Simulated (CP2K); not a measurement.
# Si2NH6F (SMILES F[SiH2]N[SiH3]) at AM1

Aim: the energy change on altering one bond length of Si2NH6F at AM1, from 2 runs. 

Program for the calculation: CP2K 2026.2.

7 further runs of the same task are left out: 3 that didn't finish, 4 set aside as unsound or not needed.

### 1 The system as given

Si2NH6F: 10 atoms, total charge 0, spin state singlet. SMILES: `F[SiH2]N[SiH3]`. Geometry: relaxed at PBE0-D4/def2-TZVP. This is one conformer, not always the lowest.

Bond lengths: F1–Si2 1.602 Å, Si2–N3 1.706 Å, N3–Si4 1.733 Å, Si2–H5 1.480 Å, Si2–H6 1.478 Å, N3–H7 1.011 Å, Si4–H8 1.487 Å, Si4–H9 1.487 Å, Si4–H10 1.483 Å. Some angles: F1–Si2–N3 112.6°, Si2–N3–Si4 128.2°, F1–Si2–H5 106.0°, F1–Si2–H6 106.5°, N3–Si2–H5 109.3°, N3–Si2–H6 108.9°, Si2–N3–H7 115.6°, Si4–N3–H7 115.9°, N3–Si4–H8 110.9°, N3–Si4–H9 112.0°.

### 2 A single-point energy at AM1

mol.inp

```
&GLOBAL
  PROJECT_NAME mol
  RUN_TYPE ENERGY
  PRINT_LEVEL MEDIUM
&END GLOBAL
&FORCE_EVAL
  METHOD QUICKSTEP
  &DFT
    # Quickstep
    &QS
      METHOD AM1
      EPS_DEFAULT 1.0E-10
      &SE
        &COULOMB
          CUTOFF [angstrom] 50
          RC_RANGE [angstrom] 0
        &END COULOMB
        &EXCHANGE
          CUTOFF [angstrom] 50
          RC_RANGE [angstrom] 0
        &END EXCHANGE
      &END SE
    &END QS
    &POISSON
      PERIODIC NONE
      POISSON_SOLVER ANALYTIC
    &END POISSON
    # self-consistent field
    &SCF
      SCF_GUESS ATOMIC
      EPS_SCF 1.0E-06
      MAX_SCF 40
      &OT
        MINIMIZER DIIS
        PRECONDITIONER FULL_ALL
      &END OT
      &OUTER_SCF
        EPS_SCF 1.0E-06
        MAX_SCF 10
      &END OUTER_SCF
    &END SCF
    &PRINT
      &MOMENTS
        PERIODIC F
        REFERENCE COM
        MAX_MOMENT 1
      &END MOMENTS
      &MO_CUBES
        NLUMO 5
        NHOMO -1
        WRITE_CUBE F
      &END MO_CUBES
      &HIRSHFELD OFF
      &END HIRSHFELD
    &END PRINT
  &END DFT
  &SUBSYS
    # box in angstrom
    &CELL
      ABC 11 12.8 11.6
      PERIODIC NONE
    &END CELL
    &COORD
      F      4.023500     7.545600     4.015850
      Si     5.210000     7.853100     5.046650
      N      6.099800     6.456500     5.456650
      Si     5.779800     5.315200     6.721250
      H      6.102200     8.818500     4.365850
      H      4.574900     8.390700     6.268450
      H      6.849300     6.215100     4.822550
      H      6.976500     5.129200     7.584150
      H      5.398700     3.981500     6.184550
      H      4.660600     5.868000     7.522850
    &END COORD
  &END SUBSYS
&END FORCE_EVAL
```

On the command line:

```sh
$ OMP_NUM_THREADS=1 cp2k.psmp -i mol.inp > mol.out 2>&1
```

The program printed:

```text
CP2K| version string:                                       CP2K version 2026.2
[...]
 GLOBAL| Method name                                                        CP2K
[...]
 GLOBAL| Run type                                                         ENERGY
[...]
                             - Atoms:                                         10
[...]
                             - Spherical basis functions:                     22
[...]
 Number of electrons:                                                         26
[...]
     1 OT DIIS     0.15E+00    0.0     0.38136611       -30.1752364527 -3.02E+01
[...]
     4 OT DIIS     0.15E+00    0.0     0.00000078       -34.7353938324 -1.06E-09
  *** SCF run converged in     4 steps ***
  Core-core repulsion energy [eV]:                           1515.57303387836237
  Core Hamiltonian energy [eV]:                             -1532.45894848266539
  Two-electron integral energy [eV]:                        -1856.62444075706458
  Electronic energy [eV]:                                   -2460.77116886119757
  Total energy [eV]:                                         -945.19813498283520
  Atomic reference energy [eV]:                               939.75627130764872
  Heat of formation [kcal/mol]:                              -125.49236751904705
[...]
 SE_DIPOLE| Moment [Debye]         -1.44642232       0.16852171      -0.55610849
 SE_DIPOLE| Derivative [a.u.]       0.00000000       0.00000000       0.00000000
 *** WARNING in qs_scf_post_se.F:140 :: Printing of MO cube files not ***
 *** implemented for Semi-Empirical method.                           ***
 ENERGY| Total FORCE_EVAL ( QS ) energy [hartree]            -34.735393832427221
[...]
```

Wall time 0.62 s (1 thread of Arm Neoverse V1, shared host).

### 3 The distorted shape

calc.inp

```
&GLOBAL
  PROJECT_NAME calc
  RUN_TYPE ENERGY
  PRINT_LEVEL MEDIUM
&END GLOBAL

&FORCE_EVAL
  METHOD Quickstep
  &DFT
    CHARGE 0
    MULTIPLICITY 1
    &QS
      METHOD AM1
      EPS_DEFAULT 1.0E-10
      &SE
        &COULOMB
          CUTOFF [angstrom] 50
          RC_RANGE [angstrom] 0
        &END COULOMB
        &EXCHANGE
          CUTOFF [angstrom] 50
          RC_RANGE [angstrom] 0
        &END EXCHANGE
      &END SE
    &END QS
    &POISSON
      PERIODIC NONE
      POISSON_SOLVER ANALYTIC
    &END POISSON
    &SCF
      SCF_GUESS ATOMIC
      EPS_SCF 1.0E-06
      MAX_SCF 40
      &OT ON
        MINIMIZER DIIS
        PRECONDITIONER FULL_ALL
      &END OT
      &OUTER_SCF
        EPS_SCF 1.0E-06
        MAX_SCF 10
      &END OUTER_SCF
    &END SCF
    ! extra output
    &PRINT
      &MOMENTS
        PERIODIC F
        REFERENCE COM
        MAX_MOMENT 1
      &END MOMENTS
      &MO_CUBES
        NLUMO 5
        NHOMO -1
        WRITE_CUBE F
      &END MO_CUBES
      &HIRSHFELD OFF
      &END HIRSHFELD
    &END PRINT
  &END DFT
  &SUBSYS
    &CELL
      ABC [angstrom] 11.7 12.8 12.5
      PERIODIC NONE
    &END CELL
    &COORD
      F      4.726473     7.545600     4.015538
      Si     5.912974     7.853100     5.046338
      N      6.802774     6.456500     5.456338
      Si     6.482773     5.315200     6.720938
      H      6.805174     8.818500     4.365538
      H      5.277873     8.390700     6.268138
      H      7.552273     6.215100     4.822238
      H      7.679473     5.129200     7.583838
      H      6.101673     3.981500     6.184238
      H      4.020526     6.531364     8.484462
    &END COORD
  &END SUBSYS
&END FORCE_EVAL
```

On the command line:

```sh
$ OMP_NUM_THREADS=1 cp2k.psmp -i calc.inp -o calc.out
```

The program printed:

```text
CP2K| version string:                                       CP2K version 2026.2
[...]
 GLOBAL| Method name                                                        CP2K
[...]
 GLOBAL| Run type                                                         ENERGY
[...]
 GENERATE| WARNING:: No connections detected for Hydrogen - Atom Nr:        10 !
 GENERATE|  Preliminary Number of Bonds generated:                             0
 GENERATE|  Achieved consistency in connectivity generation.
[...]
                             - Atoms:                                         10
[...]
                             - Spherical basis functions:                     22
[...]
 Number of electrons:                                                         26
[...]
     1 OT DIIS     0.15E+00    0.0     0.37696024       -30.1909525522 -3.02E+01
[...]
     6 OT DIIS     0.15E+00    0.0     0.00000032       -34.5462813282 -1.66E-10
  *** SCF run converged in     6 steps ***
  Core-core repulsion energy [eV]:                           1479.39457305579322
  Core Hamiltonian energy [eV]:                             -1531.68110049097800
  Two-electron integral energy [eV]:                        -1775.53118920344423
  Electronic energy [eV]:                                   -2419.44669509269988
  Total energy [eV]:                                         -940.05212203690678
  Atomic reference energy [eV]:                               939.75627130764872
  Heat of formation [kcal/mol]:                                -6.82248043370059
[...]
 SE_DIPOLE| Moment [Debye]         -1.28953631       0.02606408      -0.61197870
 SE_DIPOLE| Derivative [a.u.]       0.00000000       0.00000000       0.00000000
 *** WARNING in qs_scf_post_se.F:140 :: Printing of MO cube files not ***
 *** implemented for Semi-Empirical method.                           ***
 ENERGY| Total FORCE_EVAL ( QS ) energy [hartree]            -34.546281328151238
[...]
```

Wall time 0.65 s (1 thread of Arm Neoverse V1, shared host).

### 4 Summary of results

Level: AM1.

```
                                                           quantity            value
                                          first shape: total energy     -34.73539 Eh
                                         first shape: dipole moment           1.56 D
                                     first shape: heat of formation  -125.5 kcal/mol
                                      distorted shape: total energy     -34.54628 Eh
                                     distorted shape: dipole moment           1.43 D
                                 distorted shape: heat of formation    -6.8 kcal/mol
energy change with the Si4–H10 bond stretched from 1.483 to 3.264 Å         5.146 eV
```

What this shows: One bond (distorted shape) is far stretched, which a spin-restricted single reference describes badly. With the Si4–H10 bond stretched from 1.483 to 3.264 Å the energy rises by 5.15 eV (119 kcal/mol). The first shape isn't relaxed at this level, so the change isn't measured from a minimum. A restricted reference can't describe the breaking bond well at this length.
